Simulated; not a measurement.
# EuBe2: from a guess to a relaxed structure, part 2 of 2

The task: take a trial cell of EuBe2 to zero force and stress.

DFT PBE, scalar-relativistic, plane waves, PAW. The steps go on from the part before.

### 4 Final relaxation

The end of the coarse run is made exact in the group found at a tolerance of 0.06 Å and reduced to its primitive cell.

File input.yaml:

```yaml
crystal:
  lattice:
    - [3.984973305, 0.0, 0.0]
    - [-1.9924866525, 3.4510881155, 0.0]
    - [0.0, 0.0, 4.0250203646]
  atoms:
    - { symbol: Eu, position: [0.0, 0.0, 0.0], spin: 7.34 }
    - { symbol: Be, position: [0.3333333333, 0.6666666667, 0.5] }
    - { symbol: Be, position: [0.6666666667, 0.3333333333, 0.5] }
basis:
  ecutwfc: 420
kpoints:
  mp_grid: { grid: [12, 12, 12] }
hamiltonian:
  xc: pbe
scf:
  occupations: { method: gaussian, width: 0.1 }
output:
  forces: true
  stress: true
  eigenvalues: true
  populations: true
magnetization:
  spin_polarized: true
relax:
  adjacent_minimum: "off"
  f_tol: 0.01
  max_steps: 80
  cell: { stress_tol: 0.05 }
```

Started as:

```sh
> dft run input.yaml --threads 1 --pin off --max-ram 2560MiB --backend cpu --events-out ev --progress --plain --runs-dir out
```

Log:

```text
Warning: where an SCF of this run starts from atoms to list the orders of its open shells, Eu (site 0, from 0) starts with 6.32 μB on its 4f shell and 0.68 μB on its 5d shell, in the place of the 7.34 μB that the deck gives it: its open shells can hold no more by Hund's first rule. To start from spheres of the given moment, type scf.initial_density.shell_occupations: []
Warning: RAYON_NUM_THREADS=1 ignored (pool sized by the plan → 1); use --threads N
Eu: projections on atomic orbitals take those of the free atom [Kr 4d10] 4f7 5s2 5p6 5d0 6s2, of charge +0.00 (hamiltonian.pseudopotentials.projection_atoms); the dataset's partial waves leave at most 1.0e-3 of an orbital's norm unspanned inside its sphere
Engine: dft, aarch64-unknown-linux-gnu
Pseudopotentials: kind: paw
Pseudopotential: Eu, paw, valence charge 17, recommended cutoff 420 eV (normal), Eu.paw
Pseudopotential: Be, paw, valence charge 2, recommended cutoff 420 eV (normal), Be.paw
Functional definition: PBE
  parameter kappa = 0.804
  parameter beta = 0.06672455060314922
  exchange = pbe_x(kappa = kappa, mu = beta*pi^2/3)
  correlation = pbe_c(beta = beta)
Crystal: 3 atoms, lattice volume = 55.354 Å³
Basis set: ecut = 420 eV, 1081 PW (Γ), exchange–correlation on 54×54×54 points (8 copies of the dense FFT grid, shifted against one another)
Bands: 19, of which v1, the nominal top of the filled ones, is band 11 counted from 1 (10 counted from 0)
Symmetry: 24 space group operations
Space group: P6/mmm (ITA 191), of the structure as read, at distance tolerance 3.8e-5 Å
Magnetic group: BNS 191.233 (UNI 1463), of the structure as read, at distance tolerance 3.8e-5 Å
k-points: 133 of 1728
Non-local potential: Eu, projectors of the file, l = 0: 3, l = 1: 2, l = 2: 2, l = 3: 3
Non-local potential: Be, projectors of the file, l = 0: 2, l = 1: 2, l = 2: 1
PAW form: soft (Blöchl's): semilocal exchange-correlation on the pseudo side does not see the compensation charge
PAW one-centre angular grid: Eu, 590 points (default); XC on 64 Gauss nodes
PAW one-centre angular grid: Be, 110 points (default); XC on 64 Gauss nodes
Initial density: superposition of atomic densities (chi_scale 0.1, normalization cell)
Starting moments: Σ|m| = 7.34 μB on 1 of 3 sites
Initial wavefunctions: pseudopotential atomic-orbital guess
Functional: x = pbe(κ = 0.804, μ = 0.2195149727645171), c = pbe(β = 0.06672455060314922)
SCF iter   1: F=—  HF=-8951.022563 eV  |F-HF|=—  |Δ(HF+E_count)|=         —  Δρ=2.39e-2 (↑2.39e-2 ↓2.16e-2)  dr2=1.11e0  dr2_m=1.69e-1  M=6.842 μB ∫|m|=6.862 μB  β_m=0.30  ethr=3.10e-3  ⟨swp⟩=6.0  Hψ=25968  notcnv=0
Mixer restart at iter 1: flushing history
preconditioner: auto → none  [metal: Δε(μ)=0.000 eV  Ē_g=10.529 eV  σ=0.100 eV  W_gap=0.00  n_scr=8 (ndim 8)  ℏωp=21.8 eV  f_vac=0.000  D(μ)=5.66/eV (n_scr^D=70)  sad-step TF]
SCF iter   2: F=—  HF=-8950.979049 eV  |F-HF|=—  |Δ(HF+E_count)|=   4.35e-2  Δρ=1.76e-2 (↑1.76e-2 ↓1.58e-2)  dr2=6.15e-1  dr2_m=8.95e-2  M=6.903 μB ∫|m|=6.922 μB  β_m=0.65  ethr=3.10e-3  ⟨swp⟩=1.6  Hψ=8392  notcnv=0  defer=214
SCF iter   3: F=—  HF=-8951.005695 eV  |F-HF|=—  |Δ(HF+E_count)|=   2.66e-2  Δρ=7.61e-3 (↑7.61e-3 ↓1.97e-3)  dr2=3.40e-2  dr2_m=8.76e-3  M=7.177 μB ∫|m|=7.188 μB  β_m=0.80  ethr=2.93e-3  ⟨swp⟩=2.1  Hψ=8768  notcnv=0  defer=337
SCF iter   4: F=—  HF=-8951.074253 eV  |F-HF|=—  |Δ(HF+E_count)|=   6.86e-2  Δρ=2.93e-3 (↑2.93e-3 ↓2.15e-3)  dr2=1.90e-2  dr2_m=4.80e-4  M=7.180 μB ∫|m|=7.193 μB  β_m=0.67  ethr=1.62e-4  ⟨swp⟩=2.7  Hψ=11162  notcnv=0  defer=333
SCF iter   5: F=—  HF=-8951.076081 eV  |F-HF|=—  |Δ(HF+E_count)|=   1.83e-3  Δρ=4.16e-3 (↑4.16e-3 ↓7.04e-4)  dr2=7.74e-3  dr2_m=2.50e-3  M=7.277 μB ∫|m|=7.286 μB  β_m=0.66  ethr=9.06e-5  ⟨swp⟩=2.6  Hψ=9340  notcnv=0  defer=334
SCF iter   6: F=—  HF=-8951.090185 eV  |F-HF|=—  |Δ(HF+E_count)|=   1.41e-2  Δρ=2.16e-3 (↑2.16e-3 ↓2.97e-4)  dr2=2.39e-3  dr2_m=6.12e-4  M=7.317 μB ∫|m|=7.325 μB  β_m=0.78  ethr=3.69e-5  ⟨swp⟩=2.0  Hψ=9949  notcnv=0  defer=329
SCF iter   7: F=—  HF=-8951.094148 eV  |F-HF|=—  |Δ(HF+E_count)|=   3.96e-3  Δρ=4.77e-4 (↑4.77e-4 ↓6.29e-5)  dr2=1.37e-4  dr2_m=2.76e-5  M=7.337 μB ∫|m|=7.345 μB  β_m=0.82  ethr=1.14e-5  ⟨swp⟩=2.0  Hψ=9937  notcnv=0  defer=330
SCF iter   8: F=—  HF=-8951.094387 eV  |F-HF|=—  |Δ(HF+E_count)|=   2.39e-4  Δρ=8.57e-5 (↑8.57e-5 ↓4.61e-5)  dr2=1.71e-6  dr2_m=1.82e-6  M=7.339 μB ∫|m|=7.347 μB  β_m=0.91  ethr=6.52e-7  ⟨swp⟩=2.0  Hψ=8314  notcnv=0  defer=330
SCF iter   9: F=—  HF=-8951.092409 eV  |F-HF|=—  |Δ(HF+E_count)|=   1.98e-3  Δρ=2.86e-5 (↑1.99e-5 ↓2.86e-5)  dr2=1.60e-6  dr2_m=1.70e-7  M=7.335 μB ∫|m|=7.343 μB  β_m=0.95  ethr=8.15e-9  ⟨swp⟩=3.1  Hψ=8714  notcnv=0  defer=331
SCF iter  10: F=—  HF=-8951.092410 eV  |F-HF|=—  |Δ(HF+E_count)|=   1.10e-6  Δρ=1.31e-5 (↑1.31e-5 ↓7.98e-6)  dr2=1.32e-7  dr2_m=4.15e-8  M=7.333 μB ∫|m|=7.341 μB  β_m=0.89  ethr=7.64e-9  ⟨swp⟩=2.0  Hψ=7452  notcnv=0  defer=331
SCF iter  11: F=—  HF=-8951.092410 eV  |F-HF|=—  |Δ(HF+E_count)|=   2.61e-7  Δρ=7.22e-6 (↑7.22e-6 ↓3.30e-6)  dr2=5.62e-8  dr2_m=9.28e-9  M=7.333 μB ∫|m|=7.341 μB  β_m=0.95  ethr=6.29e-10  ⟨swp⟩=2.0  Hψ=7117  notcnv=0  defer=331
SCF iter  12: F=—  HF=-8951.092410 eV  |F-HF|=—  |Δ(HF+E_count)|=   4.22e-8  Δρ=2.77e-6 (↑2.77e-6 ↓7.41e-7)  dr2=4.60e-9  dr2_m=1.16e-9  M=7.333 μB ∫|m|=7.341 μB  β_m=0.97  ethr=2.68e-10  ⟨swp⟩=2.0  Hψ=7885  notcnv=0  defer=331
SCF iter  13: F=-8951.092410 eV  HF=-8951.092410 eV  |F-HF|=8.02e-9  |Δ(HF+E_count)|=   6.31e-9  Δρ=3.75e-6 (↑3.75e-6 ↓1.57e-7)  dr2=7.90e-9  dr2_m=1.76e-9  M=7.333 μB ∫|m|=7.341 μB  ethr=2.19e-11  ⟨swp⟩=5.3  Hψ=18692  notcnv=0
SCF 1 converged in 13 iterations: F = -8951.092410 eV  dr2 = 7.90e-9
relax step   1: F+E_penalty+E_count = -8951.09241012 eV  Δ(F+E_penalty+E_count) = +0.000e0 eV  max|allowed force component| = 3.701e-17 eV/Å  Δτ_max = 0.0000 Å  P = +0.042 GPa  Ω = 55.354 Å³  (13 SCF iters, dr2 threshold 1.00e-7 eV, accepted)
[... 17 lines left out ...]
relax step   2: F+E_penalty+E_count = -8951.09335937 eV  Δ(F+E_penalty+E_count) = -9.492e-4 eV  max|allowed force component| = 6.476e-17 eV/Å  Δτ_max = 0.0000 Å  P = +0.066 GPa  Ω = 55.294 Å³  energy of the carried Pulay correction = +1.528e-5 eV  (9 SCF iters, dr2 threshold 2.32e-7 eV, accepted)
[... 19 lines left out ...]
relax step   3: F+E_penalty+E_count = -8951.09261775 eV  Δ(F+E_penalty+E_count) = +7.416e-4 eV  max|allowed force component| = 7.401e-17 eV/Å  Δτ_max = 0.0000 Å  P = -0.290 GPa  Ω = 55.460 Å³  energy of the carried Pulay correction = -4.726e-5 eV  (12 SCF iters, dr2 threshold 1.25e-7 eV, rejected (line search))
[... 17 lines left out ...]
relax step   4: F+E_penalty+E_count = -8951.09447020 eV  Δ(F+E_penalty+E_count) = -1.111e-3 eV  max|allowed force component| = 5.551e-17 eV/Å  Δτ_max = 0.0000 Å  P = +0.107 GPa  Ω = 55.158 Å³  energy of the carried Pulay correction = +5.021e-5 eV  (13 SCF iters, accepted)
[... 13 lines left out ...]
relax step   5: F+E_penalty+E_count = -8951.09447895 eV  Δ(F+E_penalty+E_count) = -8.746e-6 eV  max|allowed force component| = 5.551e-17 eV/Å  Δτ_max = 0.0000 Å  P = -0.024 GPa  Ω = 55.292 Å³  energy of the carried Pulay correction = +9.704e-6 eV  (9 SCF iters, dr2 threshold 4.15e-8 eV, accepted)
[... 10 lines left out ...]
relax step   6: F+E_penalty+E_count = -8951.09447048 eV  Δ(F+E_penalty+E_count) = +8.468e-6 eV  max|allowed force component| = 7.401e-17 eV/Å  Δτ_max = 0.0000 Å  P = -0.023 GPa  Ω = 55.292 Å³  stress off target by 2.79e-2 GPa  SCF on the basis re-selected at this cell (its energy is not comparable with the rows above)  (6 SCF iters)
basis re-selected at this cell: Δ(F+E_penalty+E_count) = +8.468e-6 eV, ΔP = +0.001 GPa vs the last step (what re-selecting the basis moved, of the pressure what is left beyond the Pulay correction that the steps carried, after the strain that the cell walked since its last selection, with what the two solves' SCF thresholds leave and, on support functions, any second-order correction that the steps lacked; it is no measure of the basis error at this ecutwfc). This SCF's stress stands 2.79e-2 GPa from its target on what of the cell is left free (relax.cell.stress_tol is 5.00e-2 GPa) and its largest allowed force component is 7.40e-17 eV/Å (relax.f_tol is 1.00e-2 eV/Å): within both
SCF converged after 6 iterations
Magnetization: 7.2693 μB (14.1347 up, 6.8653 down)
Absolute magnetization: 7.2815 μB (∫|ρ↑−ρ↓|, with the PAW one-centre terms)
Spin contamination: 0.0497 ħ² per cell (⟨S²⟩ above its minimum at these occupations)
Per-site moments (μB) at R_I (Å): [(6.662040221567098, 1.2569934751065908), (0.03909440385847967, 0.958011256119598), (0.03909440385847986, 0.958011256119598)]
Free energy (F): -8951.094470 eV
Harris-Foulkes:  -8951.094470 eV  (|F-HF|=1.09e-11)
Internal energy: -8951.076586 eV  (E = F + TS)
E sigma→0 (E₀):  -8951.085528 eV
Entropy (-TS):   -0.017884 eV (-5.961 meV/atom)
Fermi energy:    8.610314 eV
--- Per-component energies (eV) ---
  E_band       = -26.463781
  E_kinetic    = 393.638956
  E_local      = -2179.040027  (includes V_loc(G=0)·N_el)
  E_nonlocal   = 468.469370
  E_hartree    = 875.018496
  E_xc         = -217.589114
  E_vxc        = -245.422450  (∫ρ·V_xc dr)
  E_paw        = -6499.205444  (= ΣΔE_a)
  E_vpaw       = -214.146434  (= ΣTr[D̂ρ^β])
  E_aug_tail   = -0.000001  (compensation charges beyond the density's cutoff)
  E_ewald      = -1792.368822
  E_smearing   = -0.017884  (= −TS)
  E_closure    = 0.000000  (closes the sum)
  Σ components = -8951.094470   (vs F -8951.094470, Δ=0.00e0)
--- Forces (eV/Å), atoms counted from 1 ---
  atom   1  Eu     0.00000000    -0.00000000     0.00000000
  atom   2  Be    -0.00000000    -0.00000000     0.00000000
  atom   3  Be    -0.00000000     0.00000000     0.00000000
  max |Σ_I F_I| component: 2.78e-17 eV/Å
--- Stress (GPa, compression-positive) ---
       -0.020729      -0.000000       0.000000
       -0.000000      -0.020729       0.000000
        0.000000       0.000000      -0.027865
  P = ⅓ Tr σ = -0.0231 GPa (-0.231 kbar)
--- Band table (eV; the first three rows and the last of 266) ---
  k-point 0 ↑: bands = ["-32.3895", "-10.9932", "-10.9932", "-10.9674", "2.0596", "8.0845", "8.1030", "8.2333", "8.2333", "8.2565", "8.2565", "8.3202", "8.6402", "8.6402", "8.8106", "10.2445", "13.3148", "13.3148", "13.7587"]
  k-point 1 ↑: bands = ["-32.3889", "-10.9916", "-10.9916", "-10.9848", "2.1427", "8.0118", "8.1031", "8.2213", "8.2213", "8.2382", "8.2382", "8.3202", "8.5837", "8.7355", "8.7355", "10.5059", "12.7273", "12.7273", "13.7648"]
  k-point 2 ↑: bands = ["-32.3871", "-11.0318", "-10.9873", "-10.9873", "2.3850", "7.6194", "8.1033", "8.1634", "8.1634", "8.2528", "8.2528", "8.3203", "8.3314", "8.9735", "8.9735", "11.0761", "11.9604", "11.9604", "13.7822"]
  k-point 132 ↓: bands = ["-29.3435", "-8.9334", "-8.9194", "-8.9194", "5.5773", "5.5773", "8.2677", "9.0608", "9.0608", "12.5126", "12.7864", "12.7864", "12.8478", "12.9500", "12.9500", "12.9613", "14.4813", "16.1042", "16.5252"]
--- Relaxed structure (5 steps of the walk, 4 accepted, 1 SCFs on fresh bases) ---
  F+E_penalty+E_count = -8951.09447048 eV   max|allowed force component| = 7.401e-17 eV/Å   (the final SCF, on the basis selected at the relaxed cell)
  cell:  # Å, volume = 55.2919 Å³
    - [4.0226040480533936, 0.0, 0.0]
    - [-2.0113020240266968, 3.4836772949803567, 0.0]
    - [0.0, 0.0, 3.9456272314746634]
  atoms:
    - { symbol: Eu, position: [-5.314329725414303e-36, 1.0851255185040619e-35, 0.0] }
    - { symbol: Be, position: [0.3333333333333333, 0.6666666666666666, 0.5] }
    - { symbol: Be, position: [0.6666666666666665, 0.3333333333333333, 0.5] }
--- Löwdin populations: 3 sites ---
  site symbol       q [e]    m [muB]
     0     Eu     18.1303     7.1496
     1     Be      0.9664    -0.0122
     2     Be      0.9664    -0.0122
  spilling = 0.044615 (of n_electrons = 21.000000)
```

It took 1.8 min on 1 thread of Arm Neoverse V2, shared host; peak memory 0.5 GiB.

Step by step:

| step | energy from step 1 (eV/cell) | largest force component (eV/Å) | pressure (GPa) | volume (Å³) |
| --- | --- | --- | --- | --- |
| 1 | 0.0000 | 0.0000 | 0.04 | 55.35 |
| 2 | -0.0009 | 0.0000 | 0.07 | 55.29 |
| 3 | -0.0002 | 0.0000 | -0.29 | 55.46 |
| 4 | -0.0021 | 0.0000 | 0.11 | 55.16 |
| 5 | -0.0021 | 0.0000 | -0.02 | 55.29 |
| 6 | -0.0021 | 0.0000 | -0.02 | 55.29 |

Step 1 is the start. Step 6 repeats the geometry before it on a plane-wave basis chosen anew for that cell, so its energy need not be comparable with the rows above. Step 3 was tried and not accepted.

|  | before | after | change |
| --- | --- | --- | --- |
| a (Å) | 3.985 | 4.023 | +0.9 % |
| b (Å) | 3.985 | 4.023 | +0.9 % |
| c (Å) | 4.025 | 3.946 | -2.0 % |
| volume (Å³/atom) | 18.45 | 18.43 | -0.1 % |
| shortest distance (Å) | 2.301 | 2.322 | +0.9 % |
| space group (0.01 Å) | P6/mmm | P6/mmm | same |

Forces and stress were held to the start's 24 operations: a distortion of lower symmetry was not tested.

By site:

```csv
atom,moment in the atom's sphere (μB),Löwdin electrons
Eu1,6.66,18.13
Be2,0.04,0.97
Be3,0.04,0.97
```

The Löwdin counts miss 0.94 of the 21 electrons, which the atomic orbitals do not span, so they are no charges.

### 5 Results

This closing draws on all 2 parts.

| quantity | value |
| --- | --- |
| symmetry at the end (tolerance 0.05 Å) | space group P6/mmm (No. 191) |
| conventional cell | a = 4.023 Å, b = 4.023 Å, c = 3.946 Å, α = 90.00°, β = 90.00°, γ = 120.00° |
| volume | 18.43 Å³/atom |
| energy over the elements | +0.30 eV/atom |
| gap on the mesh | none (metal) |
| total moment | 7.27 μB/cell |

In words: The symmetry goes from space group P-3m1 (No. 164) to space group P6/mmm (No. 191), at nearly the size of the first guess. With a positive formation energy it can't be a ground state. No finished test with a distortion of lower symmetry is shown, so the end may be a saddle point. Spin-orbit coupling is left out for Eu. The open f shell has no Hubbard U here, which places its levels poorly. Other magnetic orders were not searched.
